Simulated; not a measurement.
# Nb3GaSe2: what a guessed cell relaxes into, part 2 of 3

The task: take a trial cell of Nb3GaSe2 to zero force and stress.

DFT PBE, scalar-relativistic, plane waves, PAW.

### 3 A loose first relaxation

input.yaml reads:

```yaml
crystal:
  lattice:
    - [4.55878514, 0.0, 0.0]
    - [0.0, 4.55878514, 0.0]
    - [0.0, 0.0, 6.83417989]
  atoms:
    - { symbol: Nb, position: [0.0, 0.5, 0.0] }
    - { symbol: Nb, position: [0.5, 0.0, 0.0] }
    - { symbol: Nb, position: [0.5, 0.5, 0.0] }
    - { symbol: Ga, position: [0.5, 0.5, 0.5] }
    - { symbol: Se, position: [0.0, 0.0, 0.0] }
    - { symbol: Se, position: [0.0, 0.0, 0.5] }
basis:
  ecutwfc: 420
kpoints:
  mp_grid: { grid: [4, 4, 4] }
hamiltonian:
  xc: pbe
scf:
  occupations: { method: gaussian, width: 0.1 }
  lower_state_search: "off"
output:
  forces: true
  stress: true
  eigenvalues: true
relax:
  adjacent_minimum: "off"
  f_tol: 0.04
  max_steps: 70
  cell: { stress_tol: 0.4 }
```

Started as:

```
dft run input.yaml --threads 1 --pin off --max-ram 2560MiB --backend cpu --events-out ev --progress --plain --runs-dir out
```

The log of the run:

```text
Warning: RAYON_NUM_THREADS=1 ignored (pool sized by the plan → 1); use --threads N
Engine: dft, x86_64-unknown-linux-gnu
Pseudopotentials: kind: paw
Pseudopotential: Nb, paw, valence charge 13, recommended cutoff 420 eV (normal), Nb.paw
Pseudopotential: Ga, paw, valence charge 13, recommended cutoff 420 eV (normal), Ga.paw
Pseudopotential: Se, paw, valence charge 16, recommended cutoff 420 eV (normal), Se.paw
Functional definition: PBE
  parameter kappa = 0.804
  parameter beta = 0.06672455060314922
  exchange = pbe_x(kappa = kappa, mu = beta*pi^2/3)
  correlation = pbe_c(beta = beta)
Crystal: 6 atoms, lattice volume = 142.031 Å³
Basis set: ecut = 420 eV, 2807 PW (Γ), exchange–correlation on 64×64×96 points (8 copies of the dense FFT grid, shifted against one another)
Bands: 51, of which v1, the nominal top of the filled ones, is band 42 counted from 1 (41 counted from 0)
Symmetry: 16 space group operations
Space group: P4/mmm (ITA 123), of the structure as read, at distance tolerance 5.2e-5 Å
k-points: 18 of 64
Non-local potential: Nb, projectors of the file, l = 0: 3, l = 1: 2, l = 2: 2, l = 3: 1
Non-local potential: Ga, projectors of the file, l = 0: 2, l = 1: 2, l = 2: 3, l = 3: 1
Non-local potential: Se, projectors of the file, l = 0: 2, l = 1: 2, l = 2: 3, l = 3: 1
PAW form: soft (Blöchl's): semilocal exchange-correlation on the pseudo side does not see the compensation charge
PAW one-centre angular grid: Nb, 590 points (default); XC on 64 Gauss nodes
PAW one-centre angular grid: Ga, 590 points (default); XC on 64 Gauss nodes
PAW one-centre angular grid: Se, 590 points (default); XC on 64 Gauss nodes
Initial density: superposition of atomic densities (neutral atoms: chi_scale 0, normalization atom), corrected by the library's trained network
Initial wavefunctions: pseudopotential atomic-orbital guess
Functional: x = pbe(κ = 0.804, μ = 0.2195149727645171), c = pbe(β = 0.06672455060314922)
SCF iter   1: F=—  HF=-28368.438590 eV  |F-HF|=—  |Δ(HF+E_count)|=         —  Δρ=1.57e-2  dr2=4.95e-1  ethr=1.77e-3  ⟨swp⟩=5.6  Hψ=3268  notcnv=0
preconditioner: auto → LDOS  [metal: Δε(μ)=0.032 eV  Ē_g=8.793 eV  σ=0.100 eV  W_gap=0.18  n_scr=36 (ndim 8)  ℏωp=19.7 eV  f_vac=0.013  D(μ)=9.16/eV (n_scr^D=106)  β→1.0]
SCF iter   2: F=—  HF=-28368.377941 eV  |F-HF|=—  |Δ(HF+E_count)|=   6.06e-2  Δρ=3.46e-3  dr2=1.51e-2  ethr=5.89e-4  ⟨swp⟩=2.0  Hψ=1247  notcnv=0  defer=26
SCF iter   3: F=—  HF=-28368.382647 eV  |F-HF|=—  |Δ(HF+E_count)|=   4.71e-3  Δρ=2.10e-3  dr2=1.12e-2  ethr=1.80e-5  ⟨swp⟩=2.0  Hψ=1576  notcnv=0  defer=26
SCF iter   4: F=—  HF=-28368.381336 eV  |F-HF|=—  |Δ(HF+E_count)|=   1.31e-3  Δρ=5.10e-4  dr2=4.72e-4  ethr=1.33e-5  ⟨swp⟩=2.0  Hψ=1560  notcnv=0  defer=26
SCF iter   5: F=—  HF=-28368.381181 eV  |F-HF|=—  |Δ(HF+E_count)|=   1.55e-4  Δρ=2.32e-4  dr2=4.59e-5  ethr=5.62e-7  ⟨swp⟩=2.0  Hψ=1566  notcnv=0  defer=26
SCF iter   6: F=—  HF=-28368.381167 eV  |F-HF|=—  |Δ(HF+E_count)|=   1.38e-5  Δρ=9.32e-5  dr2=1.43e-5  ethr=5.47e-8  ⟨swp⟩=2.0  Hψ=1209  notcnv=0  defer=26
SCF iter   7: F=—  HF=-28368.381167 eV  |F-HF|=—  |Δ(HF+E_count)|=   1.24e-8  Δρ=4.20e-5  dr2=4.23e-6  ethr=1.70e-8  ⟨swp⟩=2.0  Hψ=1182  notcnv=0  defer=26
SCF iter   8: F=—  HF=-28368.381168 eV  |F-HF|=—  |Δ(HF+E_count)|=   7.20e-7  Δρ=1.07e-5  dr2=4.88e-7  ethr=5.03e-9  ⟨swp⟩=2.1  Hψ=1168  notcnv=0  defer=26
SCF iter   9: F=-28368.381168 eV  HF=-28368.381168 eV  |F-HF|=3.67e-8  |Δ(HF+E_count)|=   4.19e-8  Δρ=3.67e-6  dr2=5.11e-8  ethr=1.19e-10  ⟨swp⟩=8.8  Hψ=3601  notcnv=0
SCF 1 converged in 9 iterations: F = -28368.381168 eV  dr2 = 5.11e-8
relax step   1: F+E_penalty+E_count = -28368.38116814 eV  Δ(F+E_penalty+E_count) = +0.000e0 eV  max|allowed force component| = 2.498e-29 eV/Å  Δτ_max = 0.0000 Å  P = +25.269 GPa  Ω = 142.031 Å³  (9 SCF iters, dr2 threshold 1.00e-7 eV, accepted)
Crystal: 6 atoms, lattice volume = 154.595 Å³
Basis set: ecut = 420 eV, 2983 PW (Γ), exchange–correlation on 64×64×96 points (8 copies of the dense FFT grid, shifted against one another)
Initial density: handed on by an earlier stage of this run
Initial wavefunctions: those handed on with the density
SCF iter   1: F=—  HF=-28371.269353 eV  |F-HF|=—  |Δ(HF+E_count)|=         —  Δρ=1.93e-2  dr2=2.78e0  ethr=3.10e-3  ⟨swp⟩=9.0  Hψ=3926  notcnv=0
preconditioner: auto → LDOS  [metal: Δε(μ)=0.058 eV  Ē_g=8.521 eV  σ=0.100 eV  W_gap=0.32  n_scr=36 (ndim 8)  ℏωp=18.9 eV  f_vac=0.023  D(μ)=7.54/eV (n_scr^D=66)  β→1.0]
SCF iter   2: F=—  HF=-28370.943510 eV  |F-HF|=—  |Δ(HF+E_count)|=   3.26e-1  Δρ=1.06e-2  dr2=3.86e-1  ethr=3.10e-3  ⟨swp⟩=2.0  Hψ=1197  notcnv=0  defer=30
SCF iter   3: F=—  HF=-28370.912306 eV  |F-HF|=—  |Δ(HF+E_count)|=   3.12e-2  Δρ=3.77e-3  dr2=4.62e-2  ethr=4.60e-4  ⟨swp⟩=2.0  Hψ=1707  notcnv=0  defer=37
SCF iter   4: F=—  HF=-28370.906065 eV  |F-HF|=—  |Δ(HF+E_count)|=   6.24e-3  Δρ=1.57e-3  dr2=9.58e-3  ethr=5.50e-5  ⟨swp⟩=2.0  Hψ=1530  notcnv=0  defer=37
SCF iter   5: F=—  HF=-28370.905378 eV  |F-HF|=—  |Δ(HF+E_count)|=   6.87e-4  Δρ=1.05e-3  dr2=3.96e-3  ethr=1.14e-5  ⟨swp⟩=2.0  Hψ=1296  notcnv=0  defer=37
SCF iter   6: F=—  HF=-28370.905143 eV  |F-HF|=—  |Δ(HF+E_count)|=   2.35e-4  Δρ=3.51e-4  dr2=5.67e-4  ethr=4.72e-6  ⟨swp⟩=2.0  Hψ=1194  notcnv=0  defer=37
SCF iter   7: F=—  HF=-28370.905111 eV  |F-HF|=—  |Δ(HF+E_count)|=   3.20e-5  Δρ=1.69e-4  dr2=8.94e-5  ethr=6.75e-7  ⟨swp⟩=2.0  Hψ=1580  notcnv=0  defer=37
SCF iter   8: F=—  HF=-28370.905106 eV  |F-HF|=—  |Δ(HF+E_count)|=   5.48e-6  Δρ=6.83e-5  dr2=2.41e-5  ethr=1.06e-7  ⟨swp⟩=2.0  Hψ=1343  notcnv=0  defer=37
SCF iter   9: F=—  HF=-28370.905101 eV  |F-HF|=—  |Δ(HF+E_count)|=   4.05e-6  Δρ=2.79e-5  dr2=2.43e-6  ethr=2.87e-8  ⟨swp⟩=2.0  Hψ=1216  notcnv=0  defer=37
SCF iter  10: F=-28370.905101 eV  HF=-28370.905101 eV  |F-HF|=1.88e-7  |Δ(HF+E_count)|=   1.46e-9  Δρ=9.61e-6  dr2=2.74e-7  ethr=7.14e-10  ⟨swp⟩=10.9  Hψ=4271  notcnv=0
SCF 2 converged in 10 iterations: F = -28370.905101 eV  dr2 = 2.74e-7
relax step   2: F+E_penalty+E_count = -28370.90510128 eV  Δ(F+E_penalty+E_count) = -2.524e0 eV  max|allowed force component| = 1.735e-29 eV/Å  Δτ_max = 0.0000 Å  P = +9.285 GPa  Ω = 154.595 Å³  energy of the carried Pulay correction = -1.852e-3 eV  (10 SCF iters, dr2 threshold 6.00e-7 eV, accepted)
Crystal: 6 atoms, lattice volume = 157.350 Å³
Basis set: ecut = 420 eV, 3105 PW (Γ), exchange–correlation on 64×64×96 points (8 copies of the dense FFT grid, shifted against one another)
iter 1 solved again at ethr=1.42e-4 eV; its pass at ethr=3.10e-3 eV (dr2=1.19e-1 eV) is discarded
SCF iter   1: F=—  HF=-28372.112842 eV  |F-HF|=—  |Δ(HF+E_count)|=         —  Δρ=6.10e-3  dr2=1.19e-1  ethr=1.42e-4  ⟨swp⟩=1.9  Hψ=5825  notcnv=0
preconditioner: auto → LDOS  [metal: Δε(μ)=0.010 eV  Ē_g=8.170 eV  σ=0.100 eV  W_gap=0.05  n_scr=36 (ndim 8)  ℏωp=18.7 eV  f_vac=0.021  D(μ)=7.99/eV (n_scr^D=82)  β→1.0]
SCF iter   2: F=—  HF=-28372.086440 eV  |F-HF|=—  |Δ(HF+E_count)|=   2.64e-2  Δρ=2.60e-3  dr2=1.02e-2  ethr=1.42e-4  ⟨swp⟩=2.0  Hψ=1647  notcnv=0
SCF iter   3: F=—  HF=-28372.087402 eV  |F-HF|=—  |Δ(HF+E_count)|=   9.62e-4  Δρ=1.27e-3  dr2=3.08e-3  ethr=1.21e-5  ⟨swp⟩=2.9  Hψ=1754  notcnv=0  defer=1
SCF iter   4: F=—  HF=-28372.086633 eV  |F-HF|=—  |Δ(HF+E_count)|=   7.68e-4  Δρ=5.70e-4  dr2=9.38e-4  ethr=3.67e-6  ⟨swp⟩=3.0  Hψ=1698  notcnv=0  defer=1
SCF iter   5: F=—  HF=-28372.086377 eV  |F-HF|=—  |Δ(HF+E_count)|=   2.56e-4  Δρ=2.24e-4  dr2=1.60e-4  ethr=1.12e-6  ⟨swp⟩=3.0  Hψ=1357  notcnv=0  defer=2
SCF iter   6: F=—  HF=-28372.086449 eV  |F-HF|=—  |Δ(HF+E_count)|=   7.14e-5  Δρ=8.14e-5  dr2=2.52e-5  ethr=1.91e-7  ⟨swp⟩=2.0  Hψ=1253  notcnv=0  defer=2
SCF iter   7: F=—  HF=-28372.086445 eV  |F-HF|=—  |Δ(HF+E_count)|=   3.31e-6  Δρ=2.41e-5  dr2=2.18e-6  ethr=3.00e-8  ⟨swp⟩=2.0  Hψ=1613  notcnv=0  defer=2
SCF iter   8: F=-28372.086445 eV  HF=-28372.086445 eV  |F-HF|=3.97e-9  |Δ(HF+E_count)|=   2.15e-9  Δρ=5.98e-6  dr2=7.52e-8  ethr=7.14e-10  ⟨swp⟩=10.1  Hψ=4628  notcnv=0
SCF 3 converged in 8 iterations: F = -28372.086445 eV  dr2 = 7.52e-8
relax step   3: F+E_penalty+E_count = -28372.08644531 eV  Δ(F+E_penalty+E_count) = -1.181e0 eV  max|allowed force component| = 1.023e-28 eV/Å  Δτ_max = 0.0000 Å  P = +1.379 GPa  Ω = 157.350 Å³  energy of the carried Pulay correction = -2.314e-3 eV  (8 SCF iters, dr2 threshold 6.00e-7 eV, accepted)
[... 13 lines left out ...]
relax step   4: F+E_penalty+E_count = -28372.66813237 eV  Δ(F+E_penalty+E_count) = -5.817e-1 eV  max|allowed force component| = 1.499e-29 eV/Å  Δτ_max = 0.0000 Å  P = -0.887 GPa  Ω = 153.610 Å³  energy of the carried Pulay correction = -1.872e-3 eV  (8 SCF iters, dr2 threshold 6.00e-7 eV, accepted)
[... 13 lines left out ...]
relax step   5: F+E_penalty+E_count = -28373.08525252 eV  Δ(F+E_penalty+E_count) = -4.171e-1 eV  max|allowed force component| = 1.588e-29 eV/Å  Δτ_max = 0.0000 Å  P = -0.986 GPa  Ω = 147.669 Å³  energy of the carried Pulay correction = -1.094e-3 eV  (8 SCF iters, dr2 threshold 6.00e-7 eV, accepted)
[... 15 lines left out ...]
relax step   6: F+E_penalty+E_count = -28373.36220951 eV  Δ(F+E_penalty+E_count) = -2.770e-1 eV  max|allowed force component| = 2.307e-29 eV/Å  Δτ_max = 0.0000 Å  P = +0.206 GPa  Ω = 141.139 Å³  energy of the carried Pulay correction = -1.902e-4 eV  (9 SCF iters, dr2 threshold 6.00e-7 eV, accepted)
[... 14 lines left out ...]
relax step   7: F+E_penalty+E_count = -28373.39380551 eV  Δ(F+E_penalty+E_count) = -3.160e-2 eV  max|allowed force component| = 3.451e-29 eV/Å  Δτ_max = 0.0000 Å  P = +0.052 GPa  Ω = 139.200 Å³  energy of the carried Pulay correction = +5.897e-5 eV  (9 SCF iters, dr2 threshold 6.00e-7 eV, accepted)
[... 11 lines left out ...]
relax step   8: F+E_penalty+E_count = -28373.40853399 eV  Δ(F+E_penalty+E_count) = -1.473e-2 eV  max|allowed force component| = 2.268e-29 eV/Å  Δτ_max = 0.0000 Å  P = +0.063 GPa  Ω = 139.770 Å³  energy of the carried Pulay correction = -1.253e-5 eV  (6 SCF iters, dr2 threshold 6.00e-7 eV, accepted)
Basis set: ecut = 420 eV, 2753 PW (Γ), exchange–correlation on 72×72×72 points (8 copies of the dense FFT grid, shifted against one another)
Initial wavefunctions: pseudopotential atomic-orbital guess (no wavefunctions were taken with the density)
iter 1 solved again at ethr=1.31e-7 eV; its pass at ethr=3.10e-3 eV (dr2=1.10e-4 eV) is discarded
SCF iter   1: F=—  HF=-28373.396827 eV  |F-HF|=—  |Δ(HF+E_count)|=         —  Δρ=1.38e-3  dr2=1.03e-4  ethr=1.31e-7  ⟨swp⟩=3.1  Hψ=5551  notcnv=0
preconditioner: auto → Kerker (q_TF=auto, 2.506 Å⁻¹)  [metal: Δε(μ)=0.094 eV  Ē_g=8.295 eV  σ=0.100 eV  W_gap=0.49  n_scr=32 (ndim 8)  ℏωp=19.9 eV  f_vac=0.008  D(μ)=5.25/eV (n_scr^D=32)]
SCF iter   2: F=—  HF=-28373.412221 eV  |F-HF|=—  |Δ(HF+E_count)|=   1.54e-2  Δρ=7.15e-4  dr2=3.13e-5  ethr=1.23e-7  ⟨swp⟩=2.1  Hψ=1489  notcnv=0
SCF iter   3: F=—  HF=-28373.416839 eV  |F-HF|=—  |Δ(HF+E_count)|=   4.62e-3  Δρ=2.56e-4  dr2=4.72e-6  ethr=3.72e-8  ⟨swp⟩=2.0  Hψ=1236  notcnv=0
SCF iter   4: F=—  HF=-28373.417513 eV  |F-HF|=—  |Δ(HF+E_count)|=   6.74e-4  Δρ=2.44e-5  dr2=7.04e-7  ethr=5.62e-9  ⟨swp⟩=2.0  Hψ=1257  notcnv=0
SCF iter   5: F=—  HF=-28373.417515 eV  |F-HF|=—  |Δ(HF+E_count)|=   1.81e-6  Δρ=7.33e-6  dr2=1.88e-7  ethr=8.38e-10  ⟨swp⟩=2.1  Hψ=1443  notcnv=0
SCF iter   6: F=—  HF=-28373.417514 eV  |F-HF|=—  |Δ(HF+E_count)|=   9.05e-8  Δρ=4.72e-6  dr2=6.37e-8  ethr=2.23e-10  ⟨swp⟩=2.3  Hψ=1360  notcnv=0
SCF iter   7: F=—  HF=-28373.417515 eV  |F-HF|=—  |Δ(HF+E_count)|=   7.61e-8  Δρ=2.01e-6  dr2=1.17e-8  ethr=7.58e-11  ⟨swp⟩=2.0  Hψ=1204  notcnv=0
SCF iter   8: F=-28373.417515 eV  HF=-28373.417515 eV  |F-HF|=3.53e-10  |Δ(HF+E_count)|=   1.62e-8  Δρ=6.09e-7  dr2=1.27e-9  ethr=4.57e-12  ⟨swp⟩=4.0  Hψ=3153  notcnv=0
SCF 9 converged in 8 iterations: F = -28373.417515 eV  dr2 = 1.27e-9
relax step   9: F+E_penalty+E_count = -28373.41751452 eV  Δ(F+E_penalty+E_count) = -8.981e-3 eV  max|allowed force component| = 2.169e-29 eV/Å  Δτ_max = 0.0000 Å  P = +0.198 GPa  Ω = 139.770 Å³  stress off target by 2.92e-1 GPa  SCF on the basis re-selected at this cell (its energy is not comparable with the rows above)  (8 SCF iters)
basis re-selected at this cell: Δ(F+E_penalty+E_count) = -8.981e-3 eV, ΔP = +0.135 GPa vs the last step (what re-selecting the basis moved, of the pressure what is left beyond the Pulay correction that the steps carried, after the strain that the cell walked since its last selection, with what the two solves' SCF thresholds leave and, on support functions, any second-order correction that the steps lacked; it is no measure of the basis error at this ecutwfc). The dense FFT grid was sized anew with the basis: this SCF ran on 36×36×36 points, the steps before it on 32×32×48, so part of this shift can come from that change (see relax.cell in the input reference). This SCF's stress stands 2.92e-1 GPa from its target on what of the cell is left free (relax.cell.stress_tol is 4.00e-1 GPa) and its largest allowed force component is 2.17e-29 eV/Å (relax.f_tol is 4.00e-2 eV/Å): within both
SCF converged after 8 iterations
Free energy (F): -28373.417515 eV
Harris-Foulkes:  -28373.417515 eV  (|F-HF|=3.53e-10)
Internal energy: -28373.391492 eV  (E = F + TS)
E sigma→0 (E₀):  -28373.404503 eV
Entropy (-TS):   -0.026023 eV (-4.337 meV/atom)
Fermi energy:    11.130640 eV
--- Per-component energies (eV) ---
  E_band       = -1205.709726
  E_kinetic    = 1534.198287
  E_local      = -10056.151289  (includes V_loc(G=0)·N_el)
  E_nonlocal   = -400.683602
  E_hartree    = 4449.241908
  E_xc         = -800.112122
  E_vxc        = -887.722948  (∫ρ·V_xc dr)
  E_paw        = -15030.964667  (= ΣΔE_a)
  E_vpaw       = -293.833897  (= ΣTr[D̂ρ^β])
  E_aug_tail   = -0.001280  (compensation charges beyond the density's cutoff)
  E_ewald      = -8068.918727
  E_smearing   = -0.026023  (= −TS)
  E_closure    = 0.000000  (closes the sum)
  Σ components = -28373.417515   (vs F -28373.417515, Δ=0.00e0)
--- Forces (eV/Å), atoms counted from 1 ---
  atom   1  Nb     0.00000000    -0.00000000     0.00000000
  atom   2  Nb     0.00000000     0.00000000     0.00000000
  atom   3  Nb     0.00000000     0.00000000     0.00000000
  atom   4  Ga     0.00000000     0.00000000     0.00000000
  atom   5  Se    -0.00000000    -0.00000000     0.00000000
  atom   6  Se    -0.00000000    -0.00000000     0.00000000
  max |Σ_I F_I| component: 5.92e-29 eV/Å
--- Stress (GPa, compression-positive) ---
        0.291698       0.000000       0.000000
        0.000000       0.291698       0.000000
        0.000000       0.000000       0.010463
  P = ⅓ Tr σ = 0.1980 GPa (1.980 kbar)
--- Band table (eV; the first three rows and the last of 18) ---
  k-point 0: bands = ["-44.3917", "-44.3421", "-43.0492", "-38.0219", "-37.9773", "-37.9773", "-37.8878", "-37.8655", "-37.0646", "-37.0138", "-37.0138", "-36.8721", "-36.8715", "-21.0390", "-21.0390", "-20.5408", "-20.5408", "-20.5363", "-20.4925", "-19.1374", "-18.6580", "-18.6580", "-4.4268", "-3.4141", "-3.4096", "-3.4023", "-3.3610", "-3.3610", "-0.8237", "4.4979", "5.0535", "6.5306", "6.5306", "7.2487", "8.0552", "8.1481", "8.7812", "8.7812", "9.6985", "9.6985", "10.9809", "10.9809", "10.9853", "11.7583", "11.7658", "12.0357", "12.7729", "13.3048", "13.3048", "13.4610", "14.9088"]
  k-point 1: bands = ["-44.3917", "-44.3421", "-43.0491", "-38.0216", "-37.9773", "-37.9773", "-37.8878", "-37.8655", "-37.0650", "-37.0138", "-37.0138", "-36.8721", "-36.8715", "-21.0390", "-21.0390", "-20.5407", "-20.5407", "-20.5368", "-20.4927", "-19.1409", "-18.6581", "-18.6581", "-4.2361", "-3.4139", "-3.4096", "-3.3789", "-3.3576", "-3.3576", "-1.4517", "5.4170", "5.8172", "6.6986", "6.6986", "7.2572", "7.9457", "8.1445", "8.1445", "8.1497", "9.7032", "9.7032", "10.1253", "11.2118", "11.3888", "11.3888", "11.6309", "12.1933", "12.7734", "13.0180", "13.8001", "13.9289", "13.9289"]
  k-point 2: bands = ["-44.3917", "-44.3421", "-43.0491", "-38.0213", "-37.9773", "-37.9773", "-37.8878", "-37.8655", "-37.0653", "-37.0138", "-37.0138", "-36.8721", "-36.8715", "-21.0390", "-21.0390", "-20.5407", "-20.5407", "-20.5372", "-20.4930", "-19.1446", "-18.6581", "-18.6581", "-3.9737", "-3.4136", "-3.4095", "-3.3564", "-3.3542", "-3.3542", "-2.0551", "6.0908", "7.0141", "7.0141", "7.2657", "7.4651", "7.5532", "7.5532", "8.1512", "8.4322", "8.5509", "9.5455", "9.5455", "9.7091", "11.4161", "11.8072", "11.8072", "12.6497", "12.7738", "12.8259", "13.8106", "14.2755", "14.6513"]
  k-point 17: bands = ["-44.3486", "-44.3486", "-43.0963", "-38.0222", "-37.9773", "-37.9773", "-37.8905", "-37.8655", "-37.0653", "-37.0138", "-37.0138", "-36.8721", "-36.8715", "-20.6501", "-20.5023", "-20.5023", "-20.4853", "-20.3990", "-20.3479", "-19.4184", "-19.4184", "-19.1772", "-3.4170", "-3.4116", "-3.3551", "-3.3551", "-3.3537", "-3.2897", "-2.0195", "4.7567", "4.7567", "5.9699", "7.6377", "7.6409", "7.6409", "9.0880", "9.3672", "10.4206", "10.4206", "10.9559", "11.1778", "11.1778", "11.2635", "11.3418", "11.3418", "11.3757", "11.5824", "11.6381", "11.9287", "12.6386", "12.8468"]
--- Relaxed structure (8 steps of the walk, 8 accepted, 1 SCFs on fresh bases) ---
  F+E_penalty+E_count = -28373.41751452 eV   max|allowed force component| = 2.169e-29 eV/Å   (the final SCF, on the basis selected at the relaxed cell)
  cell:  # Å, volume = 139.7697 Å³
    - [5.1368280977076575, -1.514504498597747e-33, 0.0]
    - [-1.514504498597747e-33, 5.1368280977076575, 0.0]
    - [0.0, 0.0, 5.296915970126867]
  atoms:
    - { symbol: Nb, position: [7.942991865279473e-35, 0.5, 0.0] }
    - { symbol: Nb, position: [0.5, 1.7615626371388047e-35, 0.0] }
    - { symbol: Nb, position: [0.5, 0.5, 0.0] }
    - { symbol: Ga, position: [0.5, 0.5, 0.5] }
    - { symbol: Se, position: [-5.0167898609342456e-36, -2.495582882133457e-35, 0.0] }
    - { symbol: Se, position: [4.081166529183124e-35, -2.6828482929978698e-36, 0.5] }
```

Run time: 3.2 min. Hardware: 1 thread of AMD EPYC (Zen 3), shared host; peak memory 0.49 GiB.

Step by step:

```csv
step,energy from step 1 (eV/cell),largest force component (eV/Å),pressure (GPa),volume (Å³)
1,0.0000,0.0000,25.27,142.03
2,-2.5239,0.0000,9.28,154.60
3,-3.7053,0.0000,1.38,157.35
4,-4.2870,0.0000,-0.89,153.61
5,-4.7041,0.0000,-0.99,147.67
6,-4.9810,0.0000,0.21,141.14
7,-5.0126,0.0000,0.05,139.20
8,-5.0274,0.0000,0.06,139.77
9,-5.0363,0.0000,0.20,139.77
```

Step 1 is the start. Step 9 repeats the geometry before it on a plane-wave basis chosen anew for that cell, so its energy need not be comparable with the rows above.

|  | before | after | change |
| --- | --- | --- | --- |
| a (Å) | 4.559 | 5.137 | +12.7 % |
| b (Å) | 4.559 | 5.137 | +12.7 % |
| c (Å) | 6.834 | 5.297 | -22.5 % |
| volume (Å³/atom) | 23.67 | 23.29 | -1.6 % |
| shortest distance (Å) | 2.279 | 2.568 | +12.7 % |
| space group (0.01 Å) | P4/mmm | P4/mmm | same |

Forces and stress were held to the start's 16 operations: a distortion of lower symmetry was not tested.

[end of part 2 of 3]
